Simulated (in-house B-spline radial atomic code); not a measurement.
# Pm: density, ELF and screening along the radius

How do the shells of Pm show in real space, and how much do the settings move them?

The numbers are computed with in-house B-spline radial atomic code version 1 (several methods, spin-polarised, as named in each step; spherical all-electron atom at the radial basis limit), except any that are marked as measured or tabulated.

## (1) The atom as given

```
element       : promethium (Z = 61)
charge        : 0
electrons     : 61
configuration : [Xe] 4f5 6s2
nucleus       : point (non-relativistic runs) or finite (X2C runs)
```

The outer shells:

[Xe] 4f5 6s2
```
[Xe] core
4f [↑ ][↑ ][↑ ][↑ ][↑ ][  ][  ]
6s [↑↓]
```

Where spins are not typed, each open shell is filled with up spins first.

## (2) LDA (VWN5), non-rel.

The run's settings:

```ini
Z = 61
electrons = 61.0
configuration = [Xe] 4f5 6s2
hamiltonian = nr
method = lda,vwn
spin_polarised = True
```

Launch:

```bash
> python run_scf.py task.json out
```

task.json lists these runs, among others, and the program works through them in turn.

Results of the run (chosen fields of its result record, rounded):

```text
{
  "status": "converged",
  "scf [iteration, energy, orbital gradient]": [
    [1, -9629.17705989, 0.621],
    [2, -9630.3137251, 0.854],
    [3, -9651.04868346, 0.116],
    [4, -9651.56029273, 0.0415],
    [5, -9651.614224, 0.0323],
    [6, -9651.63367502, 0.00591],
    [7, -9651.6360466, 0.00241],
    [8, -9651.63631744, 0.00016],
    [9, -9651.63631818, 8.6e-06],
    [10, -9651.63631819, 9.56e-07],
    [11, -9651.63631819, 5.86e-08]
  ],
  "energy [hartree]": {"total": -9651.63631819, "kinetic": 9647.29817785, "nuclear": -22892.2887879, "coulomb": 3807.73535858, "xc": -214.381066734},
  "orbitals [hartree, bohr; first row names the columns]": [
    ["name", "occ", "eps", "<r>", "<r^2>", "<1/r>", "r_max", "density_at_nucleus", "spin_orbit_zeta"],
    ["1s up", 1.0, -1562.9577, 0.024898, 0.00082869, 60.419, 0.016504, 70877.0, "-"],
    ["1s down", 1.0, -1562.9577, 0.024898, 0.00082869, 60.419, 0.016504, 70877.0, "-"],
    ["2s up", 1.0, -245.9473, 0.10628, 0.013251, 14.0, 0.090606, 7592.7, "-"],
    ["2s down", 1.0, -245.94449, 0.10628, 0.013251, 14.0, 0.090605, 7592.9, "-"],
    ["2p up", 3.0, -233.43171, 0.090197, 0.009872, 14.028, 0.070555, "-", 12.03],
    ["2p down", 3.0, -233.43005, 0.090195, 0.0098715, 14.028, 0.070555, "-", 12.031],
    ["3s up", 1.0, -53.436081, 0.27641, 0.087075, 5.2338, 0.25383, 1574.9, "-"],
    ["3s down", 1.0, -53.366937, 0.27623, 0.086962, 5.2379, 0.25373, 1577.5, "-"],
    ["3p up", 3.0, -47.925313, 0.26608, 0.08187, 5.1734, 0.24075, "-", 2.3894],
    ["3p down", 3.0, -47.861672, 0.26588, 0.081747, 5.1776, 0.24065, "-", 2.3936],
    ["3d up", 5.0, -37.621912, 0.23725, 0.066129, 5.0672, 0.19284, "-", 0.35335],
    ["3d down", 5.0, -37.574517, 0.23702, 0.065991, 5.0711, 0.19274, "-", 0.35401],
    ["4s up", 1.0, -10.469434, 0.62666, 0.44294, 2.2235, 0.58256, 367.41, "-"],
    ["4s down", 1.0, -10.32658, 0.62671, 0.44305, 2.2229, 0.58237, 367.11, "-"],
    ["4p up", 3.0, -8.3672733, 0.64355, 0.47083, 2.1301, 0.58999, "-", 0.52023],
    ["4p down", 3.0, -8.2250102, 0.64371, 0.47113, 2.1293, 0.58979, "-", 0.51964],
    ["4d up", 5.0, -4.6437216, 0.68812, 0.5493, 1.9215, 0.60271, "-", 0.063373],
    ["4d down", 5.0, -4.5031977, 0.68896, 0.55099, 1.9194, 0.6025, "-", 0.063211],
    ["5s up", 1.0, -1.3996125, 1.52, 2.6005, 0.86434, 1.3593, 61.289, "-"],
    ["5s down", 1.0, -1.3295131, 1.5413, 2.6761, 0.85027, 1.3718, 58.763, "-"],
    ["5p up", 3.0, -0.83979826, 1.7214, 3.3704, 0.75775, 1.4911, "-", 0.070568],
    ["5p down", 3.0, -0.78410764, 1.7561, 3.5126, 0.74078, 1.5113, "-", 0.066493],
    ["4f up", 5.0, -0.24298807, 0.96889, 1.2536, 1.375, 0.62105, "-", 0.0054654],
    ["6s up", 1.0, -0.12957506, 4.5121, 23.083, 0.27732, 3.8494, 5.5815, "-"],
    ["6s down", 1.0, -0.12382418, 4.6153, 24.147, 0.27087, 3.9418, 5.2653, "-"]
  ],
  "sum_r [bohr^k]": {"-1": 375.2834, "1": 44.78982, "2": 90.04957},
  "density_at_nucleus [bohr^-3]": 160956.6,
  "spin_density_at_nucleus [bohr^-3]": 0.2832108,
  "mass_velocity [hartree]": -1147.607,
  "darwin [hartree]": 821.2761,
  "radius_at_0.001 [bohr]": 5.393,
  "radius_enclosing_fraction [bohr]": {"0.5": 0.4424, "0.9": 1.68, "0.99": 5.204},
  "slater [hartree]": {
    "F0(4f up,4f up)": 0.97085,
    "F2(4f up,4f up)": 0.45,
    "F4(4f up,4f up)": 0.28014,
    "F6(4f up,4f up)": 0.20093,
    "F0(4f up,6s up)": 0.26163,
    "G3(4f up,6s up)": 0.0084539,
    "F0(4f up,6s down)": 0.25603,
    "F0(6s up,6s up)": 0.19994,
    "F0(6s up,6s down)": 0.19766,
    "F0(6s down,6s down)": 0.19546
  }
}
```

Wall time 0.49 s (1 thread, shared host).

radius_at_0.001 is where the density falls to 0.001 electrons per bohr³.

The record's radial tables, every 2nd point:

| r (bohr) | 4πr²n (1/bohr) | ELF | screened charge r·V (e) | reduced gradient s | 4πr²(n↑−n↓) |
| --- | --- | --- | --- | --- | --- |
| 0.00517 | 28.80 | 0.9982 | 59.09 | 0.4449 | 0.00005 |
| 0.00819 | 50.17 | 0.9951 | 58.04 | 0.4982 | 0.00008 |
| 0.0130 | 71.36 | 0.9771 | 56.48 | 0.5857 | 0.0001107 |
| 0.0206 | 76.80 | 0.8178 | 54.26 | 0.6921 | 0.00009 |
| 0.0325 | 69.42 | 0.3584 | 51.19 | 0.5877 | -0.00004 |
| 0.0515 | 85.56 | 0.5099 | 46.91 | 0.2782 | -0.001040 |
| 0.0816 | 103.6 | 0.7204 | 41.34 | 0.4048 | -0.003269 |
| 0.129 | 80.76 | 0.3592 | 34.73 | 0.3951 | 0.04405 |
| 0.205 | 91.19 | 0.6894 | 27.09 | 0.2840 | 0.5248 |
| 0.324 | 49.23 | 0.3960 | 19.76 | 0.6344 | 2.346 |
| 0.514 | 41.85 | 0.6117 | 12.63 | 0.1874 | 4.932 |
| 0.813 | 25.96 | 0.5615 | 6.894 | 0.6204 | 4.593 |
| 1.29 | 9.922 | 0.4039 | 3.370 | 0.4960 | 2.164 |
| 2.04 | 4.196 | 0.5958 | 1.378 | 0.9502 | 0.4185 |
| 3.23 | 0.8802 | 0.1050 | 0.5347 | 1.112 | 0.04245 |
| 5.12 | 0.4187 | 0.9540 | 0.1177 | 1.289 | -0.004528 |
| 8.10 | 0.05520 | 0.9994 | 0.006907 | 4.260 | -0.003482 |
| 12.8 | 0.0007431 | 0.9829 | 0.00005 | 25.59 | -0.00009 |

## (3) PBE, non-rel.

The run's settings:

```ini
Z = 61
electrons = 61.0
configuration = [Xe] 4f5 6s2
hamiltonian = nr
method = pbe,pbe
spin_polarised = True
```

Main fields:

```text
{
  "status": "converged",
  "scf [iteration, energy, orbital gradient]": [
    [1, -9635.4078658, 0.752],
    [2, -9636.8278048, 0.831],
    [3, -9657.24485584, 0.116],
    [4, -9657.76399332, 0.0407],
    [5, -9657.81742693, 0.0324],
    [6, -9657.83744568, 0.00603],
    [7, -9657.83995971, 0.00269],
    [8, -9657.8403127, 0.000274],
    [9, -9657.84031425, 1.37e-05],
    [10, -9657.84031425, 2.08e-06],
    [11, -9657.84031425, 2.04e-07]
  ],
  "energy [hartree]": {"total": -9657.84031425, "kinetic": 9654.81531662, "nuclear": -22899.8594335, "coulomb": 3807.84775532, "xc": -220.643952651},
  "orbitals [hartree, bohr; first row names the columns]": [
    ["name", "occ", "eps", "<r>"],
    ["1s up", 1.0, -1564.392, 0.024881],
    ["1s down", 1.0, -1564.3919, 0.024881],
    ["2s up", 1.0, -246.12571, 0.10622],
    ["2s down", 1.0, -246.12441, 0.10622],
    ["2p up", 3.0, -233.50393, 0.090172],
    ["2p down", 3.0, -233.50325, 0.090171],
    ["3s up", 1.0, -53.484244, 0.27607],
    ["3s down", 1.0, -53.416811, 0.27587],
    ["3p up", 3.0, -47.943069, 0.26585],
    ["3p down", 3.0, -47.881401, 0.26563],
    ["3d up", 5.0, -37.620081, 0.23714],
    ["3d down", 5.0, -37.575319, 0.23689],
    ["4s up", 1.0, -10.502279, 0.6261],
    ["4s down", 1.0, -10.356456, 0.626],
    ["4p up", 3.0, -8.3870598, 0.64316],
    ["4p down", 3.0, -8.2410978, 0.64312],
    ["4d up", 5.0, -4.6488975, 0.68787],
    ["4d down", 5.0, -4.5030308, 0.68842],
    ["5s up", 1.0, -1.397695, 1.5203],
    ["5s down", 1.0, -1.3245371, 1.5438],
    ["5p up", 3.0, -0.83711365, 1.7191],
    ["5p down", 3.0, -0.77997643, 1.7554],
    ["4f up", 5.0, -0.23711984, 0.96931],
    ["6s up", 1.0, -0.12532796, 4.5757],
    ["6s down", 1.0, -0.11976134, 4.6884]
  ],
  "sum_r [bohr^k]": {"-1": 375.4075, "1": 44.91058, "2": 91.35318}
}
```

It took 0.27 s on 1 thread, shared host.

Fields along the radius, from the same record (one point in 4):

| r (bohr) | 4πr²n (1/bohr) | ELF | screened charge r·V (e) | reduced gradient s | 4πr²(n↑−n↓) |
| --- | --- | --- | --- | --- | --- |
| 0.00519 | 29.00 | 0.9982 | 59.09 | 0.4453 | 0.00010 |
| 0.0130 | 71.43 | 0.9771 | 56.48 | 0.5860 | 0.0002174 |
| 0.0328 | 69.37 | 0.3529 | 51.11 | 0.5808 | 0.00005 |
| 0.0823 | 103.4 | 0.7181 | 41.23 | 0.4091 | -0.004075 |
| 0.207 | 91.27 | 0.6968 | 26.93 | 0.2895 | 0.5404 |
| 0.519 | 42.14 | 0.6270 | 12.49 | 0.1904 | 4.956 |
| 1.30 | 9.817 | 0.4126 | 3.333 | 0.4890 | 2.134 |
| 3.27 | 0.8267 | 0.09705 | 0.5350 | 1.098 | 0.04049 |
| 8.22 | 0.05359 | 0.9994 | 0.006972 | 4.241 | -0.003541 |

## (4) Hartree-Fock, non-rel.

The run's settings:

```ini
Z = 61
electrons = 61.0
configuration = [Xe] 4f5 6s2
hamiltonian = nr
method = hf
spin_polarised = True
```

Main fields:

```text
{
  "status": "converged",
  "scf [iteration, energy, orbital gradient]": [
    [1, -9633.19749592, 0.812],
    [2, -9640.44428469, 0.679],
    [3, -9654.07652032, 0.161],
    [4, -9654.95519464, 0.0456],
    [5, -9655.0644844, 0.0103],
    [6, -9655.07168595, 0.00815],
    [7, -9655.0736108, 0.00226],
    [8, -9655.07398551, 0.000685],
    [9, -9655.07401946, 0.000116],
    [10, -9655.07402072, 2.74e-05],
    [11, -9655.07402079, 6.15e-06],
    [12, -9655.0740208, 2.79e-06],
    [13, -9655.0740208, 4.99e-07]
  ],
  "energy [hartree]": {"total": -9655.0740208, "kinetic": 9655.07400857, "nuclear": -22900.667872, "coulomb": 3807.68931378, "exact_exchange": -217.169471195},
  "orbitals [hartree, bohr; first row names the columns]": [
    ["name", "occ", "eps", "<r>"],
    ["1s up", 1.0, -1580.7936, 0.024879],
    ["1s down", 1.0, -1580.7937, 0.024879],
    ["2s up", 1.0, -252.86668, 0.10611],
    ["2s down", 1.0, -252.86472, 0.10611],
    ["2p up", 3.0, -239.44247, 0.090227],
    ["2p down", 3.0, -239.44199, 0.090224],
    ["3s up", 1.0, -56.645612, 0.27496],
    ["3s down", 1.0, -56.530418, 0.27462],
    ["3p up", 3.0, -50.696987, 0.26518],
    ["3p down", 3.0, -50.576324, 0.26475],
    ["3d up", 5.0, -39.753526, 0.2369],
    ["3d down", 5.0, -39.631072, 0.23621],
    ["4s up", 1.0, -11.994216, 0.62492],
    ["4s down", 1.0, -11.709537, 0.62435],
    ["4p up", 3.0, -9.6525935, 0.64306],
    ["4p down", 3.0, -9.3359002, 0.64248],
    ["4d up", 5.0, -5.4980852, 0.69031],
    ["4d down", 5.0, -5.0827254, 0.69032],
    ["5s up", 1.0, -1.7909412, 1.5367],
    ["5s down", 1.0, -1.6907444, 1.5671],
    ["5p up", 3.0, -1.0693672, 1.7297],
    ["5p down", 3.0, -0.98791918, 1.7787],
    ["4f up", 5.0, -0.62018969, 0.9201],
    ["6s up", 1.0, -0.17024295, 4.8886],
    ["6s down", 1.0, -0.16510698, 4.9933]
  ],
  "sum_r [bohr^k]": {"-1": 375.4208, "1": 45.42842, "2": 97.8249}
}
```

It took 0.49 s on 1 thread, shared host.

Fields along the radius, from the same record (one point in 4):

| r (bohr) | 4πr²n (1/bohr) | ELF | screened charge r·V (e) | reduced gradient s | 4πr²(n↑−n↓) |
| --- | --- | --- | --- | --- | --- |
| 0.00528 | 29.70 | 0.9982 | 59.05 | 0.4465 | 0.00003 |
| 0.0133 | 72.22 | 0.9751 | 56.38 | 0.5912 | 0.00005 |
| 0.0337 | 69.31 | 0.3397 | 50.90 | 0.5597 | -0.0005844 |
| 0.0850 | 102.6 | 0.7070 | 40.80 | 0.4240 | -0.01373 |
| 0.215 | 90.90 | 0.7207 | 26.29 | 0.3146 | 0.6247 |
| 0.542 | 43.08 | 0.6811 | 11.83 | 0.2168 | 5.310 |
| 1.37 | 9.122 | 0.4693 | 3.056 | 0.4952 | 1.848 |
| 3.46 | 0.6757 | 0.08923 | 0.5301 | 1.019 | 0.004889 |
| 8.72 | 0.05464 | 1.000 | 0.007905 | 4.012 | -0.003225 |

## (5) OLYP, non-rel.

The run's settings:

```ini
Z = 61
electrons = 61.0
configuration = [Xe] 4f5 6s2
hamiltonian = nr
method = optx,lyp
spin_polarised = True
```

Main fields:

```text
{
  "status": "converged",
  "scf [iteration, energy, orbital gradient]": [
    [1, -9638.77727686, 0.745],
    [2, -9640.48917495, 0.839],
    [3, -9661.07053971, 0.121],
    [4, -9661.59421154, 0.042],
    [5, -9661.64340345, 0.0319],
    [6, -9661.66610377, 0.0066],
    [7, -9661.66809572, 0.00282],
    [8, -9661.66851769, 0.00078],
    [9, -9661.66852286, 5.96e-05],
    [10, -9661.66852292, 2.03e-05],
    [11, -9661.66852293, 6.42e-06],
    [12, -9661.66852293, 8.27e-07],
    [13, -9661.66852293, 1.2e-07]
  ],
  "energy [hartree]": {"total": -9661.66852293, "kinetic": 9659.02694167, "nuclear": -22908.3128097, "coulomb": 3812.255159, "xc": -224.63781394},
  "orbitals [hartree, bohr; first row names the columns]": [
    ["name", "occ", "eps", "<r>"],
    ["1s up", 1.0, -1564.3072, 0.024884],
    ["1s down", 1.0, -1564.3071, 0.024884],
    ["2s up", 1.0, -246.29142, 0.10621],
    ["2s down", 1.0, -246.28942, 0.10621],
    ["2p up", 3.0, -233.68885, 0.090167],
    ["2p down", 3.0, -233.68772, 0.090166],
    ["3s up", 1.0, -53.550541, 0.27603],
    ["3s down", 1.0, -53.475037, 0.27578],
    ["3p up", 3.0, -48.016496, 0.26578],
    ["3p down", 3.0, -47.947779, 0.26551],
    ["3d up", 5.0, -37.715958, 0.23697],
    ["3d down", 5.0, -37.666416, 0.23668],
    ["4s up", 1.0, -10.521303, 0.62583],
    ["4s down", 1.0, -10.367563, 0.62564],
    ["4p up", 3.0, -8.4078998, 0.64277],
    ["4p down", 3.0, -8.2530672, 0.64259],
    ["4d up", 5.0, -4.6729465, 0.68699],
    ["4d down", 5.0, -4.5157019, 0.6873],
    ["5s up", 1.0, -1.4059819, 1.5151],
    ["5s down", 1.0, -1.3249943, 1.5438],
    ["5p up", 3.0, -0.84231018, 1.7074],
    ["5p down", 3.0, -0.78097186, 1.7496],
    ["4f up", 5.0, -0.25312132, 0.95833],
    ["6s up", 1.0, -0.11423417, 4.6724],
    ["6s down", 1.0, -0.10963408, 4.787]
  ],
  "sum_r [bohr^k]": {"-1": 375.5461, "1": 44.97681, "2": 93.25313}
}
```

Wall time 0.31 s (1 thread, shared host).

Fields along the radius, from the same record (one point in 4):

| r (bohr) | 4πr²n (1/bohr) | ELF | screened charge r·V (e) | reduced gradient s | 4πr²(n↑−n↓) |
| --- | --- | --- | --- | --- | --- |
| 0.00522 | 29.22 | 0.9982 | 59.08 | 0.4457 | 0.0001725 |
| 0.0131 | 71.69 | 0.9764 | 56.45 | 0.5876 | 0.0004105 |
| 0.0331 | 69.37 | 0.3485 | 51.04 | 0.5735 | 0.0006435 |
| 0.0832 | 103.2 | 0.7141 | 41.07 | 0.4138 | -0.004797 |
| 0.209 | 91.24 | 0.7030 | 26.74 | 0.2962 | 0.5695 |
| 0.527 | 42.59 | 0.6487 | 12.23 | 0.2017 | 5.064 |
| 1.32 | 9.676 | 0.4349 | 3.225 | 0.4847 | 2.070 |
| 3.33 | 0.7556 | 0.09150 | 0.5301 | 1.061 | 0.03093 |
| 8.39 | 0.05464 | 0.9998 | 0.008635 | 3.879 | -0.002965 |

## (6) Results

| run | total energy (hartree) | highest level (eV) | radius holding 50 / 90 / 99 % (bohr) | radius at n = 0.001 (bohr) | ELF minima on the full grid (bohr) |
| --- | --- | --- | --- | --- | --- |
| LDA (VWN5), non-rel. | -9651.6363 | -3.369 | 0.442 / 1.68 / 5.20 | 5.39 | 0.041, 0.13, 0.41, 1.0, 3.2 |
| PBE, non-rel. | -9657.8403 | -3.259 | 0.443 / 1.68 / 5.27 | 5.43 | 0.041, 0.13, 0.41, 1.0, 3.3 |
| Hartree-Fock, non-rel. | -9655.0740 | -4.493 | 0.443 / 1.68 / 5.62 | 5.49 | 0.034, 0.14, 0.43, 1.1, 3.5 |
| OLYP, non-rel. | -9661.6685 | -2.983 | 0.442 / 1.67 / 5.36 | 5.44 | 0.042, 0.13, 0.42, 1.1, 3.3 |

In the first run ELF has 5 minima on the grid, which mark the borders between shells. On the record's full grid the screened charge (r times the electrostatic potential) falls from 60.9 near the nucleus to 0.00 at 16 bohr; far out it tends to the net charge, 0. The radius that holds 99 % of the electrons runs from 5.20 bohr (LDA (VWN5), non-rel.) to 5.62 bohr (Hartree-Fock, non-rel.). The grid is coarse (about 26 % a step), so the places of minima are rough.

Members of this set that are not shown: 5 used exact exchange with fractional occupations of an open shell, which is unsound here.
